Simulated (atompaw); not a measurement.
# A PAW (atompaw) potential for W, from input to tests

Aim: build the potential from the settings below, then test how well it stands in for the atom: scattering, ghost states and the plane-wave cutoff that it needs.

Method: atompaw 4.2.0.5, PBE, scalar-relativistic.

### 1 The atom and the settings

Typed settings, in words:

```
element                 : tungsten (W, Z = 74)
type                    : PAW
frozen core             : [Xe] 4f14
valence charge          : 6
reference configuration : 5d4 6s2 6p0
partial waves           : 6s (bound): rc 3.00 bohr; 6s channel at 4.65 Ry: rc 2.50 bohr; 6p (bound, empty): rc 3.00 bohr; 6p channel at 0.8 Ry: rc 3.00 bohr; 5d (bound): rc 3.00 bohr; 5d channel at 2.05 Ry: rc 3.00 bohr
local potential         : vpsmatchnc scheme with l = 3 at 0 Ry, radius 2.90 bohr
core correction         : smooth core density matched at 2.45 bohr
augmentation charge     : sinc compensation charge, radius 2.35 bohr; PAW radius 3.00 bohr; waves and projectors: custom polynom gramschmidtortho
```

An earlier all-electron run gives the scale for the radii.

All-electron outer shells of the reference configuration (PBE, scalar-relativistic, ld1.x):

```tsv
shell	level (eV)	outermost node (bohr)	outermost maximum (bohr)
5p	-43.20	0.57	1.09
4f	-33.21	–	0.43
6s	-5.71	1.28	2.67
5d	-4.48	0.63	1.49
6p	-1.36	1.54	3.75
```

### 2 Generating the potential

File W.input:

```
W 74
GGA-PBE scalarrelativistic loggrid 2001 logderivrange -2 5 176
6 6 5 4 0 0
6 1 0
5 2 4
0 0 0
c
c
c
c
c
v
c
c
c
c
v
c
c
v
c
2
3.00 2.35 2.90 2.45
y
4.65
n
y
0.8
n
y
2.05
n
custom polynom gramschmidtortho sinc
3 0 vpsmatchnc
3.00
2.50
3.00
3.00
3.00
3.00
PWSCFOUT
UPFDX 0.0125d0 UPFXMIN -7.d0 UPFZMESH 74.d0
END
```

Command:

```console
$ atompaw < W.input > W.log
```

The output, the file W (summary file):

```text
 Completed calculations for W (AE)

 Exchange-correlation type: GGA, Perdew-Burke-Ernzerhof

 Radial integration grid is logarithmic 
 r0 =   9.2376146E-05 h =   6.8358348E-03   n =      2001 rmax =   8.0000000E+01

 Scalar relativistic calculation

 AEatom converged in  45 iterations
   nz     =  74.00
   delta  =       2.139774971030E-14

 All Electron Orbital energies:         
  n  l      occupancy      energy
  1  0      2.0000000E+00 -5.1080332E+03
  2  0      2.0000000E+00 -8.8162503E+02
  3  0      2.0000000E+00 -2.0304446E+02
  4  0      2.0000000E+00 -4.1888081E+01
  5  0      2.0000000E+00 -5.8117821E+00
  6  0      2.0000000E+00 -4.1990118E-01
  2  1      6.0000000E+00 -7.7093738E+02
  3  1      6.0000000E+00 -1.7027152E+02
  4  1      6.0000000E+00 -3.1140205E+01
  5  1      6.0000000E+00 -3.1752986E+00
  6  1      0.0000000E+00 -1.0004376E-01
  3  2      1.0000000E+01 -1.3260473E+02
  4  2      1.0000000E+01 -1.7524289E+01
  5  2      4.0000000E+00 -3.2929849E-01
  4  3      1.4000000E+01 -2.4406542E+00

 Total energy
   Total                    :   -32285.02749805250642

 ---
 Completed calculations for W (SC)

 Exchange-correlation type: GGA, Perdew-Burke-Ernzerhof

 Radial integration grid is logarithmic 
 r0 =   9.2376146E-05 h =   6.8358348E-03   n =      2001 rmax =   8.0000000E+01

 Scalar relativistic calculation

 SCatom converged in   4 iterations
   nz     =  74.00
   delta  =       1.661784381599E-14

 Valence Electron Orbital energies:         
  n  l      occupancy      energy
   6  0      2.0000000E+00 -4.1990118E-01
   6  1      0.0000000E+00 -1.0004376E-01
   5  2      4.0000000E+00 -3.2929850E-01

 Total energy
   Total                    :   -32285.02749806418433
   Valence                  :     -654.35083996436913

 PAW parameters: 
       lmax =            2
         rc =    3.0065594024247702     
        irc =         1521
   rc_shape =    2.3506637718927288     
    rc_vloc =    2.9055308988526432     
    rc_core =    2.4658841482871070     
   Vloc: VPS match (norm-conservation) with l= 3;e=   0.0000E+00
   Projector type: polynomial pseudization + Gram-Schmidt ortho.
   Sinc^2 compensation charge shape zeroed at   2.3507E+00

 Number of basis functions     6
 No.   n  nodes  l      Energy         Cp coeff         Occ
  1    6    5    0   -0.4199012E+00  0.1000000E+01  0.2000000E+01
  2  999    6    0    0.4650000E+01  0.1532659E+00  0.0000000E+00
  3    6    4    1   -0.1000438E+00  0.1000000E+01  0.0000000E+00
  4  999    5    1    0.8000000E+00  0.2000370E-01  0.0000000E+00
  5    5    2    2   -0.3292985E+00  0.1000000E+01  0.4000000E+01
  6  999    3    2    0.2050000E+01 -0.1375694E+01  0.0000000E+00

 Eigenvalues of overlap operator (in the basis of projectors):
    1        6.75447752E-02
    2        1.23431954E+00
    3        2.04859564E+00
    4        4.40350050E+00
    5        1.57958708E+01
    6        4.68783980E+02

 Orbital leakage outside PAW augmentation regions
   orb  is_core?  %out_of_sphere
   1 0    T           0.00
   2 0    T           0.00
   3 0    T           0.00
   4 0    T           0.00
   5 0    T           0.02
   6 0    F          50.31
   2 1    T           0.00
   3 1    T           0.00
   4 1    T           0.00
   5 1    T           0.23
   6 1    F          84.11
   3 2    T          -0.00
   4 2    T           0.00
   5 2    F          14.94
   4 3    T           0.01

 Summary of PAW energies
   Total valence energy     :   -654.35084398299762
   Smooth energy            :      8.04254713693575
   One center               :   -662.39339111993343
   Smooth kinetic           :      5.01149570615084
   Vloc energy              :     -0.70719290822027
   Smooth exch-corr         :     -3.49915130713504
   One-center xc            :   -641.86530204572693
```

It took 17 s on 1 thread of Intel Xeon 6975P-C, shared host.

All-electron and pseudo partial waves u(r) = r·R(r), from the program's wave files:

```csv
r (bohr),5d AE,5d PS
0.115,0.2149,0.0004
0.231,-0.0635,0.0031
0.346,-0.3081,0.0101
0.462,-0.2815,0.0235
0.577,-0.1035,0.0441
0.692,0.1115,0.0728
0.808,0.3092,0.1100
0.923,0.4666,0.1543
1.038,0.5826,0.2048
1.154,0.6622,0.2600
1.269,0.7105,0.3167
1.385,0.7351,0.3734
1.500,0.7416,0.4263
1.615,0.7350,0.4735
1.731,0.7191,0.5132
1.846,0.6971,0.5430
1.962,0.6708,0.5625
2.077,0.6423,0.5710
2.192,0.6125,0.5693
2.308,0.5819,0.5586
2.423,0.5518,0.5408
2.538,0.5221,0.5179
2.654,0.4930,0.4918
2.769,0.4650,0.4648
2.885,0.4378,0.4378
3.000,0.4120,0.4120
```

### 3 Does it scatter like the atom?

Taken from the files of the generation run. The phase is arctan(r·u′/u) with u = r·R, unwrapped, with energies in Ry. A pole is an energy at which the radial function vanishes at the test radius. The pseudo phase is shifted by a multiple of π to meet the all-electron one at the reference energy. Levels narrower than the energy grid can be missing from the poles. The last column is the largest difference on the grid between −1 and +1 Ry.

| channel | radius (bohr) | reference (Ry) | poles AE | poles PS | window around the reference with phases within 0.05 rad (Ry) | largest difference near zero (rad) |
| --- | --- | --- | --- | --- | --- | --- |
| s | 3.01 | -0.42 | 1.03 | 1.02 | the whole range | 0.001 |
| p | 3.01 | -0.10 | 2.32 | 2.32 | below 4.6 | 0.000 |
| d | 3.01 | -0.33 | 0.00, 4.63 | 0.00, 4.67 | the whole range | 0.001 |

Phases (rad) along the scan:

```csv
E (Ry),s AE,s PS,d AE,d PS
-2.00,1.256,1.256,1.323,1.323
-1.52,1.162,1.161,1.274,1.274
-1.04,0.930,0.929,1.166,1.167
-0.56,0.000,-0.001,0.515,0.516
-0.08,-1.140,-1.141,-1.508,-1.508
0.40,-1.430,-1.431,-1.736,-1.736
0.88,-1.546,-1.547,-1.879,-1.878
1.36,-1.617,-1.619,-2.110,-2.109
1.84,-1.676,-1.678,-2.817,-2.817
2.32,-1.739,-1.741,-4.007,-4.007
2.80,-1.826,-1.829,-4.405,-4.404
3.28,-1.988,-1.993,-4.551,-4.550
3.76,-2.454,-2.463,-4.629,-4.627
4.24,-3.709,-3.712,-4.680,-4.677
4.72,-4.295,-4.295,-4.720,-4.716
```

### 4 Cutoff and ghost test in a Bessel basis

This step uses the generator's waves and projectors in a separate script. Basis: spherical Bessel functions vanishing at 20 bohr, q² up to the cutoff; potential fixed at the reference.

All-electron valence levels (Ry): 6s -0.4199, 6p -0.1000, 5d -0.3293. The lowest levels of each channel (Ry) by cutoff; the last column sums, over occupied levels, occupation times the distance from the level at 400 Ry. A positive value at high cutoff is not a bound level.

```csv
cutoff (Ry),s #1,s #2,p #1,p #2,d #1,f #1,Σ f·Δε (mRy)
8,-0.4199,0.0017,-1.5414,-0.0999,-0.3222,0.1093,28.5
10,-0.4199,0.0017,-2.6585,-0.1000,-0.3283,0.1093,4.1
12,-0.4199,-0.0861,-3.1711,-0.1000,-0.3284,0.1093,3.5
18,-1.9208,-0.4199,-3.5443,-0.1000,-0.3292,0.1093,0.4
21,-2.1530,-0.4199,-3.5823,-0.1000,-0.3292,0.1093,0.2
25,-2.2683,-0.4199,-3.6064,-0.1000,-0.3293,0.1093,0.2
400,-2.3714,-0.4199,-3.6176,-0.1000,-0.3293,0.1093,0.0
```

The sum stays within 10 mRy from 10 Ry and within 1 mRy from 18 Ry. The sum leaves out empty levels, which can need more. Ghost test: ghost states, bound below the all-electron valence or empty levels of the same l: p at -49.2 eV, s at -32.3 eV.

### 5 Results

| quantity | value |
| --- | --- |
| cutoffs for 10 and 1 mRy, occupied levels | 10 Ry and 18 Ry |
| bound ghosts | p at -49.22 eV, s at -32.27 eV |
| largest phase difference near zero energy, channels read | 0.001 rad |
| lowest eigenvalue of the overlap (Bessel basis) | 0.138 (s) |
| share of valence orbitals outside the PAW sphere | 6s 50 %, 6p 84 %, 5d 15 % |
| UPF file | written |

In words: It has a bound ghost (p, s), a state that the atom doesn't have, and that rules the file out. By its cutoff, 10 Ry for the looser tolerance, it is soft on the atom at that tolerance. The slowest occupied level is 5d: taken alone it needs 12 Ry to come within 1 mRy, against 6 Ry or less for 6s. Near zero energy the phases of the channels with partial waves agree within 0.001 rad.
